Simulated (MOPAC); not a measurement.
# MNDOD run of C2H7NSi (SMILES C=C[SiH2]N)

Aim: the vertical ionisation energy of C2H7NSi at MNDOD, from 2 runs. 

The calculation is run with MOPAC 23.2.5.

6 further runs of the same task are left out: 6 set aside as unsound or not needed.

### Step 1. The structure to begin with

C2H7NSi has 11 atoms, charge 0, and is taken as a singlet. As SMILES, `C=C[SiH2]N`. Geometry: optimised at MNDOD. This is one conformer, not always the lowest.

Bond lengths: C1–C2 1.343 Å, C2–Si3 1.852 Å, Si3–N4 1.759 Å, C1–H5 1.092 Å, C1–H6 1.093 Å, C2–H7 1.105 Å, Si3–H8 1.420 Å, Si3–H9 1.420 Å, N4–H10 0.999 Å, N4–H11 0.999 Å. Some angles: C1–C2–Si3 127.6°, C2–Si3–N4 115.4°, C1–C2–H7 118.4°, Si3–C2–H7 114.1°, C2–C1–H5 122.9°, C2–C1–H6 124.7°, C2–Si3–H8 107.3°, C2–Si3–H9 107.5°, N4–Si3–H8 108.8°, N4–Si3–H9 108.6°.

### Step 2. The harmonic vibrations at MNDOD

Input file calc.mop:

```
MNDOD SINGLET FORCE THERMO THREADS=1 AUX(PRECISION=6)
C2H7NSi, MNDOD

C     -0.680280 +1     1.426157 +1    -0.954239 +1
C      0.070412 +1     1.199249 +1     0.136069 +1
Si     0.587868 +1    -0.437803 +1     0.829662 +1
N     -0.012444 +1    -1.846782 +1    -0.036238 +1
H     -0.940558 +1     2.429859 +1    -1.297618 +1
H     -1.097908 +1     0.645789 +1    -1.594772 +1
H      0.439927 +1     2.068643 +1     0.709314 +1
H      0.124795 +1    -0.493068 +1     2.170995 +1
H      2.007315 +1    -0.473657 +1     0.824199 +1
H      0.490267 +1    -2.321403 +1    -0.757856 +1
H     -0.874361 +1    -2.309420 +1     0.168304 +1
```

Started as:

```console
mopac calc.mop
```

calc.out:

```text
MOPAC v23.2.5
MNDOD CALCULATION RESULTS
[...]
           Empirical Formula: C2 H7 N Si  =    11 atoms
      MOLECULAR POINT GROUP   :   Cs
[...]
 DIPOLE           X         Y         Z       TOTAL
 POINT-CHG.    -1.058     0.678    -0.019     1.257
 HYBRID        -0.599     0.090    -0.016     0.606
 SUM           -1.657     0.769    -0.035     1.827
          GRADIENT NORM =   0.10865
[...]
         ENERGY IS NOT MEANINGFULL. ZERO POINT ENERGY PRINTED
[...]
 FREQUENCY          -177.43         C  2 -- Si 3         +19.2% (-99.9%)      0.0%
[...]
 FREQUENCY           164.89         C  1 -- C  2         +23.0% (187.8%)      0.0%
[...]
 FREQUENCY          3368.73         C  1 -- H  6         +50.1% ( 72.5%)     97.8%
[...]
 FREQUENCY          3407.93         C  1 -- H  5         +52.0% ( 71.4%)     96.3%
[...]
 FREQUENCY          3626.95         N  4 -- H 11         +49.7% ( 71.9%)     97.7%
[...]
 FREQUENCY          3654.20         N  4 -- H 10         +49.8% ( 69.8%)     97.2%
[...]
   TEMP. (K)   PARTITION FUNCTION   H.O.F.    ENTHALPY  HEAT CAPACITY ENTROPY
                                   KCAL/MOL   CAL/MOLE    CAL/K/MOL  CAL/K/MOL
 298.00  VIB.     0.1111D+02                  2152.3914    15.5488    12.0086
         ROT.     0.7949D+05                   888.3052     2.9809    25.4039
         INT.     0.8835D+06                  3040.6966    18.5297    37.4125
         TRA.     0.6052D+27                  1480.5087     4.9681    38.7846
         TOT.                       -3.214    4521.2053    23.4978    76.1971
 200.00  VIB.     0.3503D+01                   891.9013    10.1675     6.9508
         ROT.     0.4371D+05                   596.1780     2.9809    24.2152
[...]
           FORCE CONSTANT IN CARTESIAN COORDINATES (Millidynes/A)
    ATOM   CHEMICAL       X               Y               Z
   NUMBER   SYMBOL  FORCE CONSTANT  FORCE CONSTANT  FORCE CONSTANT
      1       C       14.925086        9.528508        2.320353
      2       C       13.705000        7.825288        2.036061
      3      Si        5.715582        7.002303        5.718389
      4       N        2.234224        8.865566       10.284634
      5       H        2.520333        4.683643        0.384722
      6       H        2.681845        4.526820        0.383291
      7       H        2.057238        4.855063        0.380435
      8       H        1.376431        0.493503        2.252070
      9       H        1.327721        0.484201        2.310083
     10       H        0.549351        2.584990        5.241791
[...]
 * JOB ENDED NORMALLY *
[...]
```

It took 0.18 s on 1 thread of Arm Neoverse V2, shared host.

### Step 3. The doublet cation: the energy at MNDOD

Input file calc.mop:

```
MNDOD CHARGE=1 DISP 1SCF DOUBLET UHF AUX(PRECISION=9) THREADS=1
C2H7NSi energy

C -0.680280 1 1.426157 1 -0.954239 1
C 0.070412 1 1.199249 1 0.136069 1
Si 0.587868 1 -0.437803 1 0.829662 1
N -0.012444 1 -1.846782 1 -0.036238 1
H -0.940558 1 2.429859 1 -1.297618 1
H -1.097908 1 0.645789 1 -1.594772 1
H 0.439927 1 2.068643 1 0.709314 1
H 0.124795 1 -0.493068 1 2.170995 1
H 2.007315 1 -0.473657 1 0.824199 1
H 0.490267 1 -2.321403 1 -0.757856 1
H -0.874361 1 -2.309420 1 0.168304 1
```

Started as:

```console
mopac calc.mop
```

calc.out, cut to the lines that bear on the results:

```text
MOPAC v23.2.5
MNDOD CALCULATION RESULTS
[...]
           Empirical Formula: C2 H7 N Si  =    11 atoms
      MOLECULAR POINT GROUP   :   Cs
[...]
     SCF FIELD WAS ACHIEVED
[...]
                              SUM =        228.72627 KCAL/MOL = FINAL HEAT OF FORMATION
          TOTAL ENERGY            =       -639.04093 EV
          ELECTRONIC ENERGY       =      -2060.30733 EV
          CORE-CORE REPULSION     =       1421.26640 EV
          COSMO AREA              =        122.35 SQUARE ANGSTROMS
          COSMO VOLUME            =        111.38 CUBIC ANGSTROMS
          IONIZATION POTENTIAL    =         15.444656 EV
          ALPHA SOMO LUMO (EV)    =        -15.461 -7.355
          BETA  SOMO LUMO (EV)    =        -15.445 -9.608
          NO. OF ALPHA ELECTRONS  =         12
          NO. OF BETA  ELECTRONS  =         11
          MOLECULAR WEIGHT        =         73.1695         POINT GROUP:  Cs
[...]
                             CARTESIAN COORDINATES
   1    C       -0.680280000     1.426157000    -0.954239000
[...]
              NET ATOMIC CHARGES AND DIPOLE CONTRIBUTIONS
  ATOM NO.   TYPE          CHARGE      No. of ELECS.   s-Pop       p-Pop       d-Pop
    1          C           0.315919        3.6841     1.26443     2.41966
    2          C          -0.109562        4.1096     1.32639     2.78317
    3         Si           1.047608        2.9524     0.96530     1.67230     0.31479
    4          N          -0.597038        5.5970     1.49422     4.10282
    5          H           0.109212        0.8908     0.89079
    6          H           0.114932        0.8851     0.88507
    7          H           0.144231        0.8558     0.85577
    8          H          -0.221594        1.2216     1.22159
    9          H          -0.221446        1.2214     1.22145
   10          H           0.209517        0.7905     0.79048
   11          H           0.208222        0.7918     0.79178
 DIPOLE           X         Y         Z       TOTAL
 POINT-CHG.    -2.121     4.538    -2.958     5.817
 HYBRID        -0.396     0.283    -0.538     0.726
 SUM           -2.516     4.821    -3.497     6.465
[...]
                    (S**2)  =    0.752855
[...]
 * JOB ENDED NORMALLY *
[...]
```

Wall time 0.04 s (1 thread of Arm Neoverse V2, shared host).

### Step 4. Outcome

At MNDOD:

```
                                          quantity                  value
                   run 2, MNDOD: heat of formation          -3.2 kcal/mol
          run 2, MNDOD: lowest harmonic wavenumber  177i cm⁻¹ (imaginary)
         run 2, MNDOD: highest harmonic wavenumber              3654 cm⁻¹
                      doublet cation: total energy           -23.48432 Eh
        doublet cation: HOMO energy (over α and β)              -15.45 eV
        doublet cation: LUMO energy (over α and β)               -9.61 eV
                 doublet cation: heat of formation         228.7 kcal/mol
                              doublet cation: ⟨S²⟩                  0.753
vertical ionisation energy (to the doublet cation)              10.058 eV
```

The vertical ionisation energy comes to 10.06 eV (970 kJ/mol). 1 mode is imaginary (lowest 177i cm⁻¹): a first-order saddle point.
